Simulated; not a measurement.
**Si215Sb defect cell: single point and relaxing the atoms**

The task, for Si215Sb defect cell: 2 runs in a chain (single point and relaxing the atoms).

Computed with an electronic-structure code (DFT PBE, scalar-relativistic, plane waves, PAW, unless a step's input says otherwise).

## 1. The starting structure

The structure is cubic, space group P-43m (No. 215). The conventional cell has a = 16.456 Å, b = 16.456 Å, c = 16.456 Å, α = 90.00°, β = 90.00°, γ = 90.00°. Sb (site symmetry -43m) has 4 Si at 2.38 Å in its first shell of neighbours. Around Si (site symmetry m) lie 4 Si at 2.38 Å. Si (site symmetry 3m) has 1 Sb at 2.38 Å and 3 Si at 2.38 Å in its first shell of neighbours. Around Si (site symmetry 2mm) lie 4 Si at 2.38 Å. Si (site symmetry 2) is surrounded by 4 Si at 2.38 Å. Only part of the 22 independent sites is listed.

Coordinates:

```cif
data_structure
_symmetry_space_group_name_H-M 'P 1'
_symmetry_Int_Tables_number 1
_cell_length_a 16.4559
_cell_length_b 16.4559
_cell_length_c 16.4559
_cell_angle_alpha 90.000
_cell_angle_beta 90.000
_cell_angle_gamma 90.000
_cell_volume 4456.23
loop_
_atom_site_label
_atom_site_type_symbol
_atom_site_fract_x
_atom_site_fract_y
_atom_site_fract_z
_atom_site_occupancy
Sb1 Sb 0.00000 0.00000 0.00000 1
Si1 Si 0.00000 0.16667 0.16667 1
Si2 Si 0.16667 0.00000 0.16667 1
Si3 Si 0.16667 0.16667 0.00000 1
Si4 Si 0.08333 0.08333 0.08333 1
Si5 Si 0.08333 0.25000 0.25000 1
Si6 Si 0.25000 0.08333 0.25000 1
Si7 Si 0.25000 0.25000 0.08333 1
Si8 Si 0.00000 0.00000 0.33333 1
Si9 Si 0.00000 0.16667 0.50000 1
Si10 Si 0.16667 0.00000 0.50000 1
Si11 Si 0.16667 0.16667 0.33333 1
Si12 Si 0.08333 0.08333 0.41667 1
Si13 Si 0.08333 0.25000 0.58333 1
Si14 Si 0.25000 0.08333 0.58333 1
Si15 Si 0.25000 0.25000 0.41667 1
Si16 Si 0.00000 0.00000 0.66667 1
Si17 Si 0.00000 0.16667 0.83333 1
Si18 Si 0.16667 0.00000 0.83333 1
Si19 Si 0.16667 0.16667 0.66667 1
Si20 Si 0.08333 0.08333 0.75000 1
Si21 Si 0.08333 0.25000 0.91667 1
Si22 Si 0.25000 0.08333 0.91667 1
Si23 Si 0.25000 0.25000 0.75000 1
Si24 Si 0.00000 0.33333 0.00000 1
Si25 Si 0.00000 0.50000 0.16667 1
Si26 Si 0.16667 0.33333 0.16667 1
Si27 Si 0.16667 0.50000 0.00000 1
Si28 Si 0.08333 0.41667 0.08333 1
Si29 Si 0.08333 0.58333 0.25000 1
Si30 Si 0.25000 0.41667 0.25000 1
Si31 Si 0.25000 0.58333 0.08333 1
Si32 Si 0.00000 0.33333 0.33333 1
Si33 Si 0.00000 0.50000 0.50000 1
Si34 Si 0.16667 0.33333 0.50000 1
Si35 Si 0.16667 0.50000 0.33333 1
Si36 Si 0.08333 0.41667 0.41667 1
Si37 Si 0.08333 0.58333 0.58333 1
Si38 Si 0.25000 0.41667 0.58333 1
Si39 Si 0.25000 0.58333 0.41667 1
Si40 Si 0.00000 0.33333 0.66667 1
Si41 Si 0.00000 0.50000 0.83333 1
Si42 Si 0.16667 0.33333 0.83333 1
Si43 Si 0.16667 0.50000 0.66667 1
Si44 Si 0.08333 0.41667 0.75000 1
Si45 Si 0.08333 0.58333 0.91667 1
Si46 Si 0.25000 0.41667 0.91667 1
Si47 Si 0.25000 0.58333 0.75000 1
Si48 Si 0.00000 0.66667 0.00000 1
Si49 Si 0.00000 0.83333 0.16667 1
Si50 Si 0.16667 0.66667 0.16667 1
Si51 Si 0.16667 0.83333 0.00000 1
Si52 Si 0.08333 0.75000 0.08333 1
Si53 Si 0.08333 0.91667 0.25000 1
Si54 Si 0.25000 0.75000 0.25000 1
Si55 Si 0.25000 0.91667 0.08333 1
Si56 Si 0.00000 0.66667 0.33333 1
Si57 Si 0.00000 0.83333 0.50000 1
Si58 Si 0.16667 0.66667 0.50000 1
Si59 Si 0.16667 0.83333 0.33333 1
Si60 Si 0.08333 0.75000 0.41667 1
Si61 Si 0.08333 0.91667 0.58333 1
Si62 Si 0.25000 0.75000 0.58333 1
Si63 Si 0.25000 0.91667 0.41667 1
Si64 Si 0.00000 0.66667 0.66667 1
Si65 Si 0.00000 0.83333 0.83333 1
Si66 Si 0.16667 0.66667 0.83333 1
Si67 Si 0.16667 0.83333 0.66667 1
Si68 Si 0.08333 0.75000 0.75000 1
Si69 Si 0.08333 0.91667 0.91667 1
Si70 Si 0.25000 0.75000 0.91667 1
Si71 Si 0.25000 0.91667 0.75000 1
Si72 Si 0.33333 0.00000 0.00000 1
Si73 Si 0.33333 0.16667 0.16667 1
Si74 Si 0.50000 0.00000 0.16667 1
Si75 Si 0.50000 0.16667 0.00000 1
Si76 Si 0.41667 0.08333 0.08333 1
Si77 Si 0.41667 0.25000 0.25000 1
Si78 Si 0.58333 0.08333 0.25000 1
Si79 Si 0.58333 0.25000 0.08333 1
Si80 Si 0.33333 0.00000 0.33333 1
Si81 Si 0.33333 0.16667 0.50000 1
Si82 Si 0.50000 0.00000 0.50000 1
Si83 Si 0.50000 0.16667 0.33333 1
Si84 Si 0.41667 0.08333 0.41667 1
Si85 Si 0.41667 0.25000 0.58333 1
Si86 Si 0.58333 0.08333 0.58333 1
Si87 Si 0.58333 0.25000 0.41667 1
Si88 Si 0.33333 0.00000 0.66667 1
Si89 Si 0.33333 0.16667 0.83333 1
Si90 Si 0.50000 0.00000 0.83333 1
Si91 Si 0.50000 0.16667 0.66667 1
Si92 Si 0.41667 0.08333 0.75000 1
Si93 Si 0.41667 0.25000 0.91667 1
Si94 Si 0.58333 0.08333 0.91667 1
Si95 Si 0.58333 0.25000 0.75000 1
Si96 Si 0.33333 0.33333 0.00000 1
Si97 Si 0.33333 0.50000 0.16667 1
Si98 Si 0.50000 0.33333 0.16667 1
Si99 Si 0.50000 0.50000 0.00000 1
Si100 Si 0.41667 0.41667 0.08333 1
Si101 Si 0.41667 0.58333 0.25000 1
Si102 Si 0.58333 0.41667 0.25000 1
Si103 Si 0.58333 0.58333 0.08333 1
Si104 Si 0.33333 0.33333 0.33333 1
Si105 Si 0.33333 0.50000 0.50000 1
Si106 Si 0.50000 0.33333 0.50000 1
Si107 Si 0.50000 0.50000 0.33333 1
Si108 Si 0.41667 0.41667 0.41667 1
Si109 Si 0.41667 0.58333 0.58333 1
Si110 Si 0.58333 0.41667 0.58333 1
Si111 Si 0.58333 0.58333 0.41667 1
Si112 Si 0.33333 0.33333 0.66667 1
Si113 Si 0.33333 0.50000 0.83333 1
Si114 Si 0.50000 0.33333 0.83333 1
Si115 Si 0.50000 0.50000 0.66667 1
Si116 Si 0.41667 0.41667 0.75000 1
Si117 Si 0.41667 0.58333 0.91667 1
Si118 Si 0.58333 0.41667 0.91667 1
Si119 Si 0.58333 0.58333 0.75000 1
Si120 Si 0.33333 0.66667 0.00000 1
Si121 Si 0.33333 0.83333 0.16667 1
Si122 Si 0.50000 0.66667 0.16667 1
Si123 Si 0.50000 0.83333 0.00000 1
Si124 Si 0.41667 0.75000 0.08333 1
Si125 Si 0.41667 0.91667 0.25000 1
Si126 Si 0.58333 0.75000 0.25000 1
Si127 Si 0.58333 0.91667 0.08333 1
Si128 Si 0.33333 0.66667 0.33333 1
Si129 Si 0.33333 0.83333 0.50000 1
Si130 Si 0.50000 0.66667 0.50000 1
Si131 Si 0.50000 0.83333 0.33333 1
Si132 Si 0.41667 0.75000 0.41667 1
Si133 Si 0.41667 0.91667 0.58333 1
Si134 Si 0.58333 0.75000 0.58333 1
Si135 Si 0.58333 0.91667 0.41667 1
Si136 Si 0.33333 0.66667 0.66667 1
Si137 Si 0.33333 0.83333 0.83333 1
Si138 Si 0.50000 0.66667 0.83333 1
Si139 Si 0.50000 0.83333 0.66667 1
Si140 Si 0.41667 0.75000 0.75000 1
Si141 Si 0.41667 0.91667 0.91667 1
Si142 Si 0.58333 0.75000 0.91667 1
Si143 Si 0.58333 0.91667 0.75000 1
Si144 Si 0.66667 0.00000 0.00000 1
Si145 Si 0.66667 0.16667 0.16667 1
Si146 Si 0.83333 0.00000 0.16667 1
Si147 Si 0.83333 0.16667 0.00000 1
Si148 Si 0.75000 0.08333 0.08333 1
Si149 Si 0.75000 0.25000 0.25000 1
Si150 Si 0.91667 0.08333 0.25000 1
Si151 Si 0.91667 0.25000 0.08333 1
Si152 Si 0.66667 0.00000 0.33333 1
Si153 Si 0.66667 0.16667 0.50000 1
Si154 Si 0.83333 0.00000 0.50000 1
Si155 Si 0.83333 0.16667 0.33333 1
Si156 Si 0.75000 0.08333 0.41667 1
Si157 Si 0.75000 0.25000 0.58333 1
Si158 Si 0.91667 0.08333 0.58333 1
Si159 Si 0.91667 0.25000 0.41667 1
Si160 Si 0.66667 0.00000 0.66667 1
Si161 Si 0.66667 0.16667 0.83333 1
Si162 Si 0.83333 0.00000 0.83333 1
Si163 Si 0.83333 0.16667 0.66667 1
Si164 Si 0.75000 0.08333 0.75000 1
Si165 Si 0.75000 0.25000 0.91667 1
Si166 Si 0.91667 0.08333 0.91667 1
Si167 Si 0.91667 0.25000 0.75000 1
Si168 Si 0.66667 0.33333 0.00000 1
Si169 Si 0.66667 0.50000 0.16667 1
Si170 Si 0.83333 0.33333 0.16667 1
Si171 Si 0.83333 0.50000 0.00000 1
Si172 Si 0.75000 0.41667 0.08333 1
Si173 Si 0.75000 0.58333 0.25000 1
Si174 Si 0.91667 0.41667 0.25000 1
Si175 Si 0.91667 0.58333 0.08333 1
Si176 Si 0.66667 0.33333 0.33333 1
Si177 Si 0.66667 0.50000 0.50000 1
Si178 Si 0.83333 0.33333 0.50000 1
Si179 Si 0.83333 0.50000 0.33333 1
Si180 Si 0.75000 0.41667 0.41667 1
Si181 Si 0.75000 0.58333 0.58333 1
Si182 Si 0.91667 0.41667 0.58333 1
Si183 Si 0.91667 0.58333 0.41667 1
Si184 Si 0.66667 0.33333 0.66667 1
Si185 Si 0.66667 0.50000 0.83333 1
Si186 Si 0.83333 0.33333 0.83333 1
Si187 Si 0.83333 0.50000 0.66667 1
Si188 Si 0.75000 0.41667 0.75000 1
Si189 Si 0.75000 0.58333 0.91667 1
Si190 Si 0.91667 0.41667 0.91667 1
Si191 Si 0.91667 0.58333 0.75000 1
Si192 Si 0.66667 0.66667 0.00000 1
Si193 Si 0.66667 0.83333 0.16667 1
Si194 Si 0.83333 0.66667 0.16667 1
Si195 Si 0.83333 0.83333 0.00000 1
Si196 Si 0.75000 0.75000 0.08333 1
Si197 Si 0.75000 0.91667 0.25000 1
Si198 Si 0.91667 0.75000 0.25000 1
Si199 Si 0.91667 0.91667 0.08333 1
Si200 Si 0.66667 0.66667 0.33333 1
Si201 Si 0.66667 0.83333 0.50000 1
Si202 Si 0.83333 0.66667 0.50000 1
Si203 Si 0.83333 0.83333 0.33333 1
Si204 Si 0.75000 0.75000 0.41667 1
Si205 Si 0.75000 0.91667 0.58333 1
Si206 Si 0.91667 0.75000 0.58333 1
Si207 Si 0.91667 0.91667 0.41667 1
Si208 Si 0.66667 0.66667 0.66667 1
Si209 Si 0.66667 0.83333 0.83333 1
Si210 Si 0.83333 0.66667 0.83333 1
Si211 Si 0.83333 0.83333 0.66667 1
Si212 Si 0.75000 0.75000 0.75000 1
Si213 Si 0.75000 0.91667 0.91667 1
Si214 Si 0.91667 0.75000 0.91667 1
Si215 Si 0.91667 0.91667 0.75000 1
```

(Part 1 of 2 ends here.)

Wall-clock times with 216 atoms in the input: PBE single point, 54 s; PBE relaxation, 3.6 min. They ran on 8 threads of Intel Xeon 6975P-C (Granite Rapids). Launch command: `dft run input.yaml --threads 8 --pin off --max-ram 24576MiB --backend cpu --events-out ev --progress --plain --runs-dir out`. This isn't a like-for-like benchmark. The hosts were shared, and the program was a development build.
